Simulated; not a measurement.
What does this script print? It uses the program's Python interface.

Script `methods_ch5bf2si.py`:
```python
"""One geometry of CH5BF2Si, method by method."""

from pathlib import Path
import warnings

import dft as az
from ase import Atoms
import numpy as np

config = {
    "basis_set": "def2-SVP",
}


def main() -> None:
    warnings.simplefilter("ignore", az.DeckWarning)

    atoms = Atoms(["C", "B", "F", "Si", "F", "H", "H", "H", "H", "H"], positions=[
        [-0.5988, -1.4333, 0.1726],
        [0.5866, -0.4036, 0.0552],
        [1.9052, -0.9167, 0.0982],
        [0.3718, 1.5177, -0.15],
        [-0.5702, 1.7863, -1.5798],
        [-0.2858, -2.4155, 0.271],
        [-1.2374, -1.1159, 1.0464],
        [-1.2247, -1.2933, -0.7654],
        [-0.4601, 2.0247, 1.0493],
        [1.5964, 2.1984, -0.1946],
    ])
    ch5bf2si = az.Crystal.molecule_from_ase(atoms)

    base = ch5bf2si.calculation().basis(gaussian=config["basis_set"])

    print("functional    E (Ha)        dipole (D)   HOMO (eV)  LUMO (eV)")
    for name in ["r2scan0", "hf", "lda", "r2scan"]:
        data = base.functional(name).forces().orbitals().run(threads=1, runs_dir="runs").report
        lines = Path(data["orbitals_path"]).read_text().splitlines()
        field_of = lambda key: [line.split("=")[1].strip() for line in lines if line.startswith(key)]
        orbitals = [(27.211386 * float(e), s, float(n)) for e, s, n in zip(field_of("Ene="), field_of("Spin="), field_of("Occup="))]
        homo = max(e for e, _, n in orbitals if n > 0.5)
        lumo = min(e for e, _, n in orbitals if n < 0.5)
        dipole = 4.803205 * np.linalg.norm(data["charge_distribution"]["dipole_moment_e_ang"])
        print(f"{name:10s} {data['free_energy_ev'] / 27.211386246:14.6f} {dipole:9.3f} {homo:11.3f} {lumo:10.3f}")


if __name__ == "__main__":
    main()
```

```console
$ python methods_ch5bf2si.py
functional    E (Ha)        dipole (D)   HOMO (eV)  LUMO (eV)
r2scan0       -554.737738     1.553      -8.611     -1.853
hf            -553.058329     1.661     -11.932      1.629
lda           -551.811461     1.495      -6.954     -3.107
r2scan        -554.771956     1.480      -7.240     -2.656
```

Notes:
- The settings weren't tested for convergence.
- The geometry is a force-field or estimated start, not a minimum of this method, and the basis set is short of its limit. A lower total doesn't mark the better method: functionals have no common bound, and MP2 and coupled cluster aren't variational.
- Levels such as HOMO and LUMO are orbital energies: with these approximate functionals they aren't the ionisation energy and electron affinity, and their gap isn't the fundamental gap.
- Wall time of the script: 14 s on 1 thread of Arm Neoverse V2 (shared host), peak memory 0.28 GiB.
